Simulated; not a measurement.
# Filling a jellium sphere with rs = 2.34 bohr, 31 to 33 electrons, part 2 of 2

a radial solver, non-relativistic spin-polarised Kohn-Sham, LDA (Slater exchange, Perdew-Wang correlation), spherically averaged shells.

## (4) Electron number 33

Trying: add 1f down. Settings of this run:

```ini
kind = jellium
xc = PW
rs = 2.34  # bohr
electrons = 33
background = 33  # e
configuration = 1s2 1p6 1d10 2s2 1f(up 7, down 6)
```

The program writes no log. Results of the run, from its result record (rounded, main fields):

```text
{
  "status": "converged",
  "energy_total [hartree]": -1.10326744,
  "energy_kinetic [hartree]": 5.649395,
  "energy_external [hartree]": -169.6531,
  "energy_hartree [hartree]": 82.82589,
  "energy_xc [hartree]": -6.980055,
  "energy_background [hartree]": 87.05465,
  "orbitals [level, occupation, hartree, mean radius in bohr]": [
    ["1s up", 1, -0.399634, 4.11904],
    ["1p up", 3, -0.323785, 5.19665],
    ["1d up", 5, -0.239185, 5.94409],
    ["2s up", 1, -0.223194, 5.16333],
    ["1f up", 7, -0.14636, 6.60059],
    ["1s down", 1, -0.397988, 4.09224],
    ["1p down", 3, -0.321193, 5.18283],
    ["1d down", 5, -0.236164, 5.94114],
    ["2s down", 1, -0.221338, 5.18027],
    ["1f down", 6, -0.143267, 6.60758]
  ],
  "r2_mean [bohr^2]": 38.08545,
  "mag [bohr magneton]": 1,
  "err": 4.4e-10,
  "spill_out [electrons]": 5.632716
}
```

Trying: add 2p up. Changed: configuration = 1s2 1p6 1d10 2s2 1f(up 7, down 5) 2p(up 1, down 0).

Result:

```text
{
  "status": "converged",
  "energy_total [hartree]": -1.08130935,
  "energy_kinetic [hartree]": 5.635918,
  "energy_external [hartree]": -169.5194,
  "energy_hartree [hartree]": 82.70416,
  "energy_xc [hartree]": -6.956679,
  "energy_background [hartree]": 87.05465,
  "orbitals [level, occupation, hartree, mean radius in bohr]": [
    ["1s up", 1, -0.402077, 4.21039],
    ["1p up", 3, -0.32929, 5.23327],
    ["1d up", 5, -0.245817, 5.95499],
    ["2s up", 1, -0.225117, 5.1499],
    ["1f up", 7, -0.153295, 6.59372],
    ["2p up", 1, -0.124111, 6.26722],
    ["1s down", 1, -0.393543, 4.22249],
    ["1p down", 3, -0.321163, 5.23887],
    ["1d down", 5, -0.237858, 5.95695],
    ["2s down", 1, -0.216562, 5.14656],
    ["1f down", 5, -0.145408, 6.60247]
  ],
  "r2_mean [bohr^2]": 38.255,
  "mag [bohr magneton]": 3,
  "err": 8.5e-10,
  "spill_out [electrons]": 5.787016
}
```

Trying: add 2p down. Changed: configuration = 1s2 1p6 1d10 2s2 1f(up 7, down 5) 2p(up 0, down 1).

Result:

```text
{
  "status": "converged",
  "energy_total [hartree]": -1.07803332,
  "energy_kinetic [hartree]": 5.63585,
  "energy_external [hartree]": -169.515,
  "energy_hartree [hartree]": 82.69997,
  "energy_xc [hartree]": -6.953462,
  "energy_background [hartree]": 87.05465,
  "orbitals [level, occupation, hartree, mean radius in bohr]": [
    ["1s up", 1, -0.397378, 4.27521],
    ["1p up", 3, -0.326712, 5.26387],
    ["1d up", 5, -0.244167, 5.9614],
    ["2s up", 1, -0.220322, 5.11343],
    ["1f up", 7, -0.151822, 6.58797],
    ["1s down", 1, -0.398771, 4.15658],
    ["1p down", 3, -0.324166, 5.20628],
    ["1d down", 5, -0.239863, 5.94979],
    ["2s down", 1, -0.221621, 5.18496],
    ["1f down", 5, -0.147218, 6.60831],
    ["2p down", 1, -0.121021, 6.29904]
  ],
  "r2_mean [bohr^2]": 38.26133,
  "mag [bohr magneton]": 1,
  "err": 1.9e-09,
  "spill_out [electrons]": 5.787161
}
```

Trying: move 1f down to 2p up: the same state as a run above.

Trying: move 1f down to 2p down: the same state as a run above.

Trying: move 1f up to 2p up. Changed: configuration = 1s2 1p6 1d10 2s2 1f(up 6, down 6) 2p(up 1, down 0).

Result:

```text
{
  "status": "converged",
  "energy_total [hartree]": -1.07654975,
  "energy_kinetic [hartree]": 5.635219,
  "energy_external [hartree]": -169.5142,
  "energy_hartree [hartree]": 82.69933,
  "energy_xc [hartree]": -6.951521,
  "energy_background [hartree]": 87.05465,
  "orbitals [level, occupation, hartree, mean radius in bohr]": [
    ["1s up", 1, -0.400539, 4.18374],
    ["1p up", 3, -0.326859, 5.21993],
    ["1d up", 5, -0.242976, 5.95224],
    ["2s up", 1, -0.223498, 5.16678],
    ["1f up", 6, -0.150386, 6.60046],
    ["2p up", 1, -0.122668, 6.28194],
    ["1s down", 1, -0.395575, 4.2492],
    ["1p down", 3, -0.324069, 5.25158],
    ["1d down", 5, -0.241151, 5.95909],
    ["2s down", 1, -0.218572, 5.12935],
    ["1f down", 6, -0.14875, 6.59475]
  ],
  "r2_mean [bohr^2]": 38.26136,
  "mag [bohr magneton]": 1,
  "err": 1.9e-09,
  "spill_out [electrons]": 5.788993
}
```

The cation, at the same background. Changed: electrons = 32, configuration = 1s2 1p6 1d10 2s2 1f(up 7, down 5).

Result:

```text
{
  "status": "converged",
  "energy_total [hartree]": -0.90350606,
  "energy_kinetic [hartree]": 5.570137,
  "energy_external [hartree]": -165.7138,
  "energy_hartree [hartree]": 78.99105,
  "energy_xc [hartree]": -6.805541,
  "energy_background [hartree]": 87.05465,
  "orbitals [level, occupation, hartree, mean radius in bohr]": [
    ["1s up", 1, -0.517802, 4.14609],
    ["1p up", 3, -0.442839, 5.18463],
    ["1d up", 5, -0.357796, 5.89494],
    ["2s up", 1, -0.338733, 5.05668],
    ["1f up", 7, -0.263331, 6.49957],
    ["1s down", 1, -0.514315, 4.09164],
    ["1p down", 3, -0.437437, 5.15701],
    ["1d down", 5, -0.351519, 5.88834],
    ["2s down", 1, -0.334929, 5.09036],
    ["1f down", 5, -0.256873, 6.51018]
  ],
  "r2_mean [bohr^2]": 36.93601,
  "mag [bohr magneton]": 2,
  "err": 5.2e-10,
  "spill_out [electrons]": 4.919359
}
```

The anion, at the same background. Changed: electrons = 34, configuration = 1s2 1p6 1d10 2s2 1f14.

Result:

```text
{
  "status": "converged",
  "energy_total [hartree]": -1.1914517,
  "energy_kinetic [hartree]": 5.711628,
  "energy_external [hartree]": -173.4358,
  "energy_hartree [hartree]": 86.62205,
  "energy_xc [hartree]": -7.143986,
  "energy_background [hartree]": 87.05465,
  "orbitals [level, occupation, hartree, mean radius in bohr]": [
    ["1s up", 1, -0.286234, 4.09031],
    ["1p up", 3, -0.209425, 5.20415],
    ["1d up", 5, -0.125135, 5.99188],
    ["2s up", 1, -0.111912, 5.2762],
    ["1f up", 7, -0.0339258, 6.71972],
    ["1s down", 1, -0.286234, 4.09031],
    ["1p down", 3, -0.209425, 5.20415],
    ["1d down", 5, -0.125135, 5.99188],
    ["2s down", 1, -0.111912, 5.2762],
    ["1f down", 7, -0.0339258, 6.71972]
  ],
  "r2_mean [bohr^2]": 39.38367,
  "mag [bohr magneton]": 0,
  "err": 3.6e-11,
  "spill_out [electrons]": 6.420452
}
```

| candidate | configuration | above the lowest (eV) |
| --- | --- | --- |
| add 1f down | 1s2 1p6 1d10 2s2 1f(up 7, down 6) | lowest |
| add 2p up | 1s2 1p6 1d10 2s2 1f(up 7, down 5) 2p(up 1, down 0) | 0.598 |
| add 2p down | 1s2 1p6 1d10 2s2 1f(up 7, down 5) 2p(up 0, down 1) | 0.687 |
| move 1f down to 2p up | 1s2 1p6 1d10 2s2 1f(up 7, down 5) 2p(up 1, down 0) | 0.598 |
| move 1f down to 2p down | 1s2 1p6 1d10 2s2 1f(up 7, down 5) 2p(up 0, down 1) | 0.687 |
| move 1f up to 2p up | 1s2 1p6 1d10 2s2 1f(up 6, down 6) 2p(up 1, down 0) | 0.727 |

The series goes on from 1s2 1p6 1d10 2s2 1f(up 7, down 6).

From the same record, its empty bound levels (hartree) and its density (bohr, e/bohr³):

```text
empty: [["2p up", -0.12061], ["1g up", -0.04869], ["2d up", -0.034017], ["2p down", -0.11896], ["1g down", -0.045853], ["2d down", -0.032711]]
r: [0.2469, 0.8672, 1.487, 2.108, 2.728, 3.348, 3.969, 4.589, 5.209, 5.83, 6.45, 7.07, 7.69, 8.311, 8.931, 9.551, 10.17, 10.79, 11.41, 12.03]
n: [0.02315, 0.02163, 0.01912, 0.01676, 0.01566, 0.01622, 0.01799, 0.01981, 0.02033, 0.01863, 0.01481, 0.01002, 0.005814, 0.003021, 0.001473, 0.0006898, 0.0003158, 0.0001422, 6.34e-05, 2.816e-05]
```

## (5) The series side by side

| N | configuration | unpaired | E/N (eV) | ionisation (eV) | affinity (eV) | second difference (eV) | spill-out (e) |
| --- | --- | --- | --- | --- | --- | --- | --- |
| 31 | 1s2 1p6 1d10 2s2 1f(up 7, down 4) | 3 | -0.872 | 5.16 | 2.10 | -0.175 | 5.47 |
| 32 | 1s2 1p6 1d10 2s2 1f(up 7, down 5) | 2 | -0.889 | 5.30 | 2.25 | -0.165 | 5.55 |
| 33 | 1s2 1p6 1d10 2s2 1f(up 7, down 6) | 1 | -0.910 | 5.44 | 2.40 | - | 5.63 |

The second difference is E(N+1) + E(N-1) - 2E(N) of neutral clusters.

Density of N = 33:

r (bohr), 1000 × density and a bar:
```
     0.25      23.15 ##############################
     1.18      20.43 ##########################
     2.11      16.76 ######################
     3.04      15.74 ####################
     3.97      17.99 #######################
     4.90      20.31 ##########################
     5.83      18.63 ########################
     6.76      12.43 ################
     7.69       5.81 ########
     8.62       2.12 ###
     9.55       0.69 #
    10.48       0.21 
    11.41       0.06 
    12.34       0.02
```

## (6) Outcome

What follows sums up all 2 parts.

```
                 quantity                                  value
       closed shells at N                     none in this range
largest second difference  -0.165 eV at N = 32 (of N = 31 to 32)
  most unpaired electrons                            3 at N = 31
      ionisation energies                        5.16 to 5.44 eV
  configuration at N = 33      1s2 1p6 1d10 2s2 1f(up 7, down 6)
```

**Reading.** No closed-shell configuration falls in this range. Among the lowest states kept at each count, up to 3 electrons are unpaired (N = 31), since exchange favours parallel spins. The ions keep the filling of the neutral cluster, less or plus one electron, without a search of their own. Spherical averaging forbids deformation, and the greedy search can miss a lower configuration.
